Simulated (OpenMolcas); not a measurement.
# C2H5GeN (SMILES C1=[N][GeH2][CH2]1), step by step

Aim: a single-point energy (HF/ANO-RCC-MB), then the energy (CASSCF(2,2)/ANO-RCC-VDZP), then an energy scan (CASPT2(2,2)/ANO-RCC-VDZP), then an energy scan (SC-NEVPT2(2,2)/ANO-RCC-VDZP), then an energy scan (MC-PDFT[tPBE](2,2)/ANO-RCC-VDZP) of C2H5GeN. 

The results are computed with OpenMolcas 26.06.

### 1 The molecule

The species is C2H5GeN (9 atoms), meant as a singlet with charge 0. SMILES: `C1=[N][GeH2][CH2]1`. Geometry: relaxed at PBE0-D4/def2-TZVP.

Bond lengths: C1–N2 1.278 Å, N2–Ge3 1.910 Å, C1–C4 1.512 Å, Ge3–C4 1.983 Å, C1–H5 1.098 Å, Ge3–H6 1.538 Å, Ge3–H7 1.538 Å, C4–H8 1.092 Å, C4–H9 1.092 Å. Some angles: C1–N2–Ge3 89.9°, N2–C1–C4 114.8°, N2–Ge3–C4 74.4°, C1–C4–Ge3 80.9°, N2–C1–H5 121.7°, C4–C1–H5 123.5°, N2–Ge3–H6 115.0°, N2–Ge3–H7 115.0°, C4–Ge3–H6 118.6°, C4–Ge3–H7 118.6°.

### 2 A single-point energy at HF/ANO-RCC-MB (DKH2) (run 1)

coord.xyz

```xyz
9

C     -0.186800    -0.549700    -1.075100
N      1.035900    -0.182500    -1.141500
Ge     0.903900     0.560600     0.613000
C     -0.885400    -0.197100     0.218500
H     -0.675600    -1.079500    -1.903400
H      1.056500     2.089100     0.684100
H      1.776000    -0.127000     1.676700
H     -1.720500     0.497400     0.107000
H     -1.215600    -1.057700     0.803700
```

step1.input

```
>>> EXPORT MOLCAS_PRINT=2
&GATEWAY
Coord=coord.xyz
Basis=ANO-RCC-MB
Group=NoSym
&SEWARD
&SCF
PrOrbitals=0
&LOCALISATION
Occupied
Freeze
Pipek-Mezey
&LOCALISATION
FileOrb=$Project.LocOrb
Virtual
Pipek-Mezey
```

Command:

```bash
$ export MOLCAS_MEM=1860
$ pymolcas step1.input > step1.log
```

The log of the run, cut to the lines that bear on the results:

```text
--- Start Module: gateway ---
[...]
--- Stop Module: gateway /rc=_RC_ALL_IS_WELL_ ---
[...]
      Basis functions           38
[...]
       Convergence after  12 Iterations
[...]
::    Total SCF energy                              -2229.9014054906
[...]
      Total spin, S                                     0.0000000000
[...]
      Total electronic charge=   56.000000
      Total            charge=   -0.000000
[...]
      Dipole Moment (debye):
      Origin of the operator (angstrom)=    0.5786    0.2586    0.1747
                   X= -1.1795E+00               Y=  3.6412E-01               Z=  1.6675E+00           Total=  2.0747E+00
      Quadrupole Moment (debye*angstrom):
[...]
--- Start Module: localisation ---
[...]
--- Stop Module: localisation /rc=_RC_ALL_IS_WELL_ ---
--- Start Module: localisation ---
[...]
--- Stop Module: localisation /rc=_RC_ALL_IS_WELL_ ---
[...]
```

It took 5.7 s on 1 thread of Intel Xeon 6975P-C (Granite Rapids), shared host; peak memory 0.39 GiB.

### 3 The energy at CASSCF(2,2)/ANO-RCC-VDZP (DKH2, RICD fitting) (run 2)

coord.xyz is that of step 2.

step2.inp

```
&GATEWAY
 COORD = coord.xyz
 BASIS = ANO-RCC-MB
 GROUP = NoSym

&SEWARD

&RASSCF
 FILEORB = $CurrDir/step1.LocOrb
 ALTER = 2
 1 21 28
 1 29 33
 SPIN = 1
 NACTEL = 2 0 0
 INACTIVE = 27
 RAS2 = 2
 ORBLISTING = Nothing
>>> COPY $Project.RunFile RUNFIL1
>>> COPY $Project.RasOrb INPORB

&GATEWAY
 COORD = coord.xyz
 BASIS = ANO-RCC-VDZP
 GROUP = NoSym
 RICD

&SEWARD
>>> COPY $Project.RunFile RUNFIL2

&EXPBAS

&RASSCF
 FILEORB = $Project.ExpOrb
 SPIN = 1
 NACTEL = 2 0 0
 INACTIVE = 27
 RAS2 = 2
 ORBLISTING = Nothing
 ORBAPPEAR = Compact
```

Command:

```bash
$ export MOLCAS_MEM=1860
$ pymolcas step2.inp > step2.log
```

The log of the run, cut to the lines that bear on the results:

```text
--- Start Module: gateway ---
[...]
      Basis functions           38
[...]
      Number of active orbitals                  2
[...]
      Spin quantum number                      0.0
[...]
      Active orbitals                            2
[...]
      Number of CSFs                             3
[...]
      Number of root(s) required                 1
[...]
      Convergence after  9 iterations
[...]
      printout of CI-coefficients larger than  0.05 for root  1
      energy=   -2229.915735
      conf/sym  11     Coeff  Weight
             1  20   0.99334 0.98673
             3  02  -0.11521 0.01327
      Natural orbitals and occupation numbers for root  1
      sym 1:   1.973454   0.026546
      ************************************************************************************************************************
      *                                                    Final results                                                     *
[...]
::    RASSCF root number  1 Total energy:  -2229.91573470
[...]
      Basis functions           94
[...]
      Convergence after 12 iterations
[...]
::    RASSCF root number  1 Total energy:  -2230.17871413
[...]
      Total electronic charge=   56.000000
      Total            charge=   -0.000000
[...]
```

Run time: 14 s. Hardware: 1 thread of Intel Xeon 6975P-C (Granite Rapids), shared host; peak memory 0.38 GiB.

### 4 The energy along one coordinate at CASPT2(2,2)/ANO-RCC-VDZP (DKH2, RICD fitting, ipea shift 0.25 Eh, pt2 variant SS) (run 3)

step3.inp

```
* C2H5GeN CASPT2
>>> COPY $CurrDir/step2.RasOrb $Project.RasOrb
>>> ForEach K in (1, 2, 3, 4, 5, 6, 7, 8, 9)

&GATEWAY
 Coord = $CurrDir/point$K.xyz
 Basis = ANO-RCC-VDZP
 Group = NoSym
 RICD

&SEWARD

&RASSCF
 FileOrb = $Project.RasOrb
 Spin = 1
 Nactel = 2 0 0
 Inactive = 27
 Ras2 = 2
 OrbListing = Nothing
 OrbAppear = Compact

&CASPT2
 Imaginary = 0.2
 Frozen = 12
>>> EndDo
```

Command:

```bash
$ export MOLCAS_MEM=1860
$ pymolcas step3.inp > step3.log
```

The log of the run:

```text
--- Start Module: gateway ---

                                              &GATEWAY

                       available to each process: 1.9 GB of memory, 1 thread

++    Symmetry information:
      ---------------------

                    Character Table for C1

                             E
                    a        1  x, y, xy, Rz, z, xz, Ry, yz, Rx, I
--

++    Basis set information:
      ----------------------

      Basis set label: C.ANO-RCC...3S2P1D.

      Electronic valence basis set:
      ------------------
      Associated Effective Charge   6.000000 au
      Associated Actual Charge      6.000000 au
      Nuclear Model: Point charge

      Shell  nPrim  nBasis  Cartesian Spherical Contaminant
         s      14       3        X
         p       9       2        X
         d       4       1                 X

      Basis set label: N.ANO-RCC...3S2P1D.

      Electronic valence basis set:
      ------------------
      Associated Effective Charge   7.000000 au
      Associated Actual Charge      7.000000 au
      Nuclear Model: Point charge

      Shell  nPrim  nBasis  Cartesian Spherical Contaminant
         s      14       3        X
         p       9       2        X
         d       4       1                 X

      Basis set label: GE.ANO-RCC...5S4P2D.

      Electronic valence basis set:
      ------------------
      Associated Effective Charge  32.000000 au
      Associated Actual Charge     32.000000 au
      Nuclear Model: Point charge

      Shell  nPrim  nBasis  Cartesian Spherical Contaminant
         s      20       5        X
         p      17       4        X
         d      11       2                 X

      Basis set label: C.ANO-RCC...3S2P1D.

      Electronic valence basis set:
      ------------------
      Associated Effective Charge   6.000000 au
      Associated Actual Charge      6.000000 au
      Nuclear Model: Point charge

      Shell  nPrim  nBasis  Cartesian Spherical Contaminant
         s      14       3        X
         p       9       2        X
         d       4       1                 X

      Basis set label: H.ANO-RCC...2S1P.

      Electronic valence basis set:
      ------------------
      Associated Effective Charge   1.000000 au
      Associated Actual Charge      1.000000 au
      Nuclear Model: Point charge

      Shell  nPrim  nBasis  Cartesian Spherical Contaminant
         s       8       2        X
         p       4       1        X
--

++    Molecular structure info:
      -------------------------

                    ************************************************
                    **** Cartesian Coordinates / bohr, angstrom ****
                    ************************************************

     Center  Label                x              y              z                     x              y              z
        1      C1              -0.324169      -0.749996      -2.018210             -0.171543      -0.396881      -1.067991
        2      N2               1.986399      -0.056089      -2.143688              1.051157      -0.029681      -1.134391
        3      GE3              1.736955       1.348167       1.171836              0.919157       0.713419       0.620109
[... 5 lines of this table left out ...]
        9      H9              -2.268320      -1.709977       1.532207             -1.200343      -0.904881       0.810809

                    ***************************************
                    *    InterNuclear Distances / bohr    *
                    ***************************************

               1 C1            2 N2            3 GE3           4 C4            5 H5            6 H6
    1 C1       0.000000
    2 N2       2.415777        0.000000
    3 GE3      4.339000        3.609274        0.000000
    4 C4       2.857032        4.448371        3.746872        0.000000
[... 4 lines of this table left out ...]
    9 H9       4.160138        5.860903        5.052161        2.063286        5.216625        7.089198

               7 H7            8 H8            9 H9
    7 H7       0.000000
    8 H8       7.338210        0.000000
    9 H9       6.146115        3.358533        0.000000

                    *******************************************
                    *    InterNuclear Distances / angstrom    *
                    *******************************************

               1 C1            2 N2            3 GE3           4 C4            5 H5            6 H6
    1 C1       0.000000
    2 N2       1.278374        0.000000
    3 GE3      2.296100        1.909946        0.000000
    4 C4       1.511876        2.353977        1.982759        0.000000
[... 4 lines of this table left out ...]
    9 H9       2.201450        3.101456        2.673489        1.091844        2.760519        3.751442

               7 H7            8 H8            9 H9
    7 H7       0.000000
    8 H8       3.883213        0.000000
    9 H9       3.252384        1.777259        0.000000

                    **************************************
                    *    Valence Bond Angles / degree    *
                    **************************************
                          Atom centers                 Phi
                      2 N2       1 C1       4 C4       114.80
                      2 N2       1 C1       5 H5       121.68
                      4 C4       1 C1       5 H5       123.52
                      6 H6       3 GE3      7 H7       110.87
                      1 C1       4 C4       8 H8       114.48
                      1 C1       4 C4       9 H9       114.49
                      8 H8       4 C4       9 H9       108.95

[... 154 lines left out ...]
      Convergence after 10 iterations
[... 12 lines left out ...]
      conf/sym  11     Coeff  Weight
[... 14 lines left out ...]
      RASSCF energy for state  1                  -2230.16926386
[... 42 lines left out ...]
      Dipole Moment (debye):
[... 116 lines left out ...]
      Imaginary shift                            0.20
[... 50 lines left out ...]
      Total energy:           -2230.8856444773
[... 317 lines left out ...]
                                         RASSCF iterations: Energy and convergence statistics
[... 22 lines left out ...]
      energy=   -2230.178715
[... 11 lines left out ...]
++    Final optimization conditions:
[... 17 lines left out ...]
      Von Neumann Entropy (Root   1) =  0.09099
[... 103 lines left out ...]
 ###    WARNING: User changed nr of frozen orbitals.                         ###
[... 88 lines left out ...]
      Reference energy:       -2230.1787145247
[... 251 lines left out ...]
      Nuclear repulsion energy =  260.87378938
[... 90 lines left out ...]
      printout of CI-coefficients larger than  0.05 for root  1
[... 9 lines left out ...]
      *                                                    Final results                                                     *
[... 19 lines left out ...]
::    RASSCF root number  1 Total energy:  -2230.17316463
[... 92 lines left out ...]
      Spin density orbitals for root   1 are written to the SPDORB.1 file
[... 97 lines left out ...]
  FINAL CASPT2 RESULT:
[... 26 lines left out ...]
::    CASPT2 Root  1     Total energy:  -2230.88495312
[... 314 lines left out ...]
      Note: transformation to natural orbitals
[... 8 lines left out ...]
      Natural orbitals and occupation numbers for root  1
[... 20 lines left out ...]
      Final state energy(ies):
[... 94 lines left out ...]
      Natural orbitals for root   1 are written to the RASORB.1 file
[... 72 lines left out ...]
 Compute H0 matrices for state    1
[... 33 lines left out ...]
      Reference weight:           0.82121
[... 327 lines left out ...]
      Convergence after  9 iterations
[... 12 lines left out ...]
      conf/sym  11     Coeff  Weight
[... 14 lines left out ...]
      RASSCF energy for state  1                  -2230.12182957
[... 42 lines left out ...]
      Dipole Moment (debye):
[... 116 lines left out ...]
      Imaginary shift                            0.20
[... 49 lines left out ...]
      Total energy:           -2230.8295226564
[... 319 lines left out ...]
                                         RASSCF iterations: Energy and convergence statistics
[... 22 lines left out ...]
      energy=   -2230.090052
[... 11 lines left out ...]
++    Final optimization conditions:
[... 17 lines left out ...]
      Von Neumann Entropy (Root   1) =  0.51324
[... 103 lines left out ...]
 ###    WARNING: User changed nr of frozen orbitals.                         ###
[... 86 lines left out ...]
      Reference energy:       -2230.0900523495
[... 254 lines left out ...]
      Nuclear repulsion energy =  255.36118872
[... 90 lines left out ...]
      printout of CI-coefficients larger than  0.05 for root  1
[... 9 lines left out ...]
      *                                                    Final results                                                     *
[... 19 lines left out ...]
::    RASSCF root number  1 Total energy:  -2230.06755310
[... 92 lines left out ...]
      Spin density orbitals for root   1 are written to the SPDORB.1 file
[... 96 lines left out ...]
  FINAL CASPT2 RESULT:
[... 30 lines left out ...]
::    CASPT2 Root  1     Total energy:  -2230.77249288
[... 313 lines left out ...]
      Note: transformation to natural orbitals
[... 8 lines left out ...]
      Natural orbitals and occupation numbers for root  1
[... 20 lines left out ...]
      Final state energy(ies):
[... 94 lines left out ...]
      Natural orbitals for root   1 are written to the RASORB.1 file
[... 72 lines left out ...]
 Compute H0 matrices for state    1
[... 31 lines left out ...]
      Reference weight:           0.82135
[... 328 lines left out ...]
      Convergence after  9 iterations
[... 12 lines left out ...]
      conf/sym  11     Coeff  Weight
[... 14 lines left out ...]
      RASSCF energy for state  1                  -2230.05345997
[... 42 lines left out ...]
      Dipole Moment (debye):
[... 43 lines left out ...]
      NBO located      1.001 non-bonded electrons on atom GE3
      NBO located      0.999 non-bonded electrons on atom GE3
      NBO located      0.999 non-bonded electrons on atom GE3
      NBO located      0.999 non-bonded electrons on atom GE3
      NBO located      1.000 non-bonded electrons on atom GE3
      NBO located      1.000 non-bonded electrons on atom GE3
      NBO located      1.000 non-bonded electrons on atom GE3
      NBO located      1.000 non-bonded electrons on atom GE3
      NBO located      1.000 non-bonded electrons on atom GE3
      NBO located      1.000 non-bonded electrons on atom GE3
      NBO located      1.001 non-bonded electrons on atom C4
      NBO located      0.965 non-bonded electrons on atom C4
      The remaining   12.502 electrons are to be considered as diffuse
--

--

      Average orbitals are written to the RASORB file
      Natural orbitals for root   1 are written to the RASORB.1 file
      Spin density orbitals for root   1 are written to the SPDORB.1 file

--- Stop Module: rasscf /rc=_RC_ALL_IS_WELL_ ---
--- Module rasscf spent 2 seconds ---

--- Start Module: caspt2 ---

                                              &CASPT2

                       available to each process: 1.9 GB of memory, 1 thread

 ###############################################################################
 ###    WARNING: User changed nr of frozen orbitals.                         ###
 ###############################################################################

++    Wave function specifications:
      -----------------------------

      Number of closed shell electrons          30
      Number of electrons in active shells       2
      Max number of holes in RAS1 space          0
      Max number of electrons in RAS3 space      0
      Number of inactive orbitals               15
      Number of active orbitals                  2
      Number of secondary orbitals              65
      Spin quantum number                      0.0
      State symmetry                             1
      Number of CSFs                             3
      Number of CASSCF root(s) available         1
      CASPT2 state passed to geometry opt.       1
      A file JOBMIX will be created
      This is a CASSCF or RASSCF reference function
--

++    Orbital specifications:
      -----------------------

      Symmetry species                           1
                                                 a
      Frozen orbitals                           12
      Inactive orbitals                         15
      Active orbitals                            2
      Secondary orbitals                        65
      Deleted orbitals                           0
      Number of basis functions                 94
--

++    CASPT2 specifications:
      ----------------------

      Type of calculation                        SS-CASPT2
      Fock operator                              state-specific
      IPEA shift                                 0.25
      Real shift                                 0.00
      Imaginary shift                            0.20
      The input orbitals will be transformed to quasi-canonical
--

--------------------------------------------------------------------------------
 Estimated memory requirements:
  POLY3 :                   250070
  RHS:                      791696
  SIGMA :                   764800
  PRPCTL:                        0
 Available workspace:    232484812

++ CASPT2 computation for group   1

********************************************************************************
 Multi-State initialization phase begins for group   1
--------------------------------------------------------------------------------
********************************************************************************
 Compute H0 matrices for state    1
--------------------------------------------------------------------------------
--------------------------------------------------------------------------------
 H0 matrices have been computed.

********************************************************************************
  CASPT2 EQUATION SOLUTION
--------------------------------------------------------------------------------

  Total nr of CASPT2 parameters:
   Before reduction:      649220
   After  reduction:      638125

 Variance of |WF0>:       3.1636318054

 The contributions to the second order correlation energy in atomic units.
-----------------------------------------------------------------------------------------------------------------------------
  IT.      VJTU        VJTI        ATVX        AIVX        VJAI        BVAT        BJAT        BJAI        TOTAL       RNORM
-----------------------------------------------------------------------------------------------------------------------------
   1     0.000000   -0.000016   -0.000000   -0.002427   -0.013935   -0.000041   -0.024545   -0.658205   -0.699169    0.000574
   2     0.000000   -0.000016   -0.000000   -0.002441   -0.013941   -0.000041   -0.024550   -0.658216   -0.699206    0.000063
   3     0.000000   -0.000016   -0.000000   -0.002441   -0.013941   -0.000041   -0.024549   -0.658215   -0.699204    0.000006
-----------------------------------------------------------------------------------------------------------------------------

  FINAL CASPT2 RESULT:

      Reference energy:       -2230.0534599684
      E2 (Non-variational):      -0.6992031801
      Shift correction:          -0.0035926530
      E2 (Variational):          -0.7027958332
      Total energy:           -2230.7562558016
      Residual norm:              0.0000006822
      Reference weight:           0.82181

      Contributions to the CASPT2 correlation energy
      Active & Virtual Only:         -0.0000412141
      One Inactive Excited:          -0.0269902148
      Two Inactive Excited:          -0.6721717513

++ Denominators, etc.
--------------------------------------------------------------------------------------------------------------
 Report on small energy denominators, large coefficients, and large energy contributions.
CASE  SYMM ACTIVE-MIX  NON-ACTIVE INDICES          DENOMINATOR     RHS VALUE       COEFFICIENT     CONTRIBUTION
VJTU     1  Mu1.0001  In1.027                       0.28253103      0.00000127      0.00030502      0.00000000
BJAIP    1  Se1.033 In1.025 Se1.033 In1.025         1.20710925      0.03230488     -0.02611685     -0.00084370
BJAIP    1  Se1.033 In1.025 Se1.035 In1.025         1.23484190      0.03283285     -0.02597786     -0.00085293
BJAIP    1  Se1.033 In1.025 Se1.033 In1.026         1.18433082      0.03540909     -0.02911527     -0.00103095
BJAIP    1  Se1.033 In1.025 Se1.035 In1.026         1.21206347      0.04008012     -0.03221741     -0.00129128
--

   (Skipping property calculation,
    use PROP keyword to activate)
--

  Total CASPT2 energies:
::    CASPT2 Root  1     Total energy:  -2230.75625580

  A NEW JOBIPH FILE NAMED 'JOBMIX' IS PREPARED.
********************************************************************************
--- Stop Module: caspt2 /rc=_RC_ALL_IS_WELL_ ---
--- Module caspt2 spent 1 second ---

>>> END FOREACH

.##################.
.# Happy landing! #.
.##################.

    Timing: Wall=76.12 User=67.74 System=8.15
```

Run time: 77 s. Hardware: 1 thread of Intel Xeon 6975P-C (Granite Rapids), shared host; peak memory 0.24 GiB.

The scan, from its lowest point:

| H6–Ge3 (Å) | energy (kJ/mol) |
| --- | --- |
| 1.384 | 18.1 |
| 1.538 | 0.0 |
| 1.692 | 19.9 |
| 1.922 | 78.4 |
| 2.230 | 165.4 |
| 2.614 | 252.6 |
| 3.075 | 315.1 |
| 3.691 | 348.0 |
| 4.613 | 357.8 |

(Continued in part 2 of 3.)
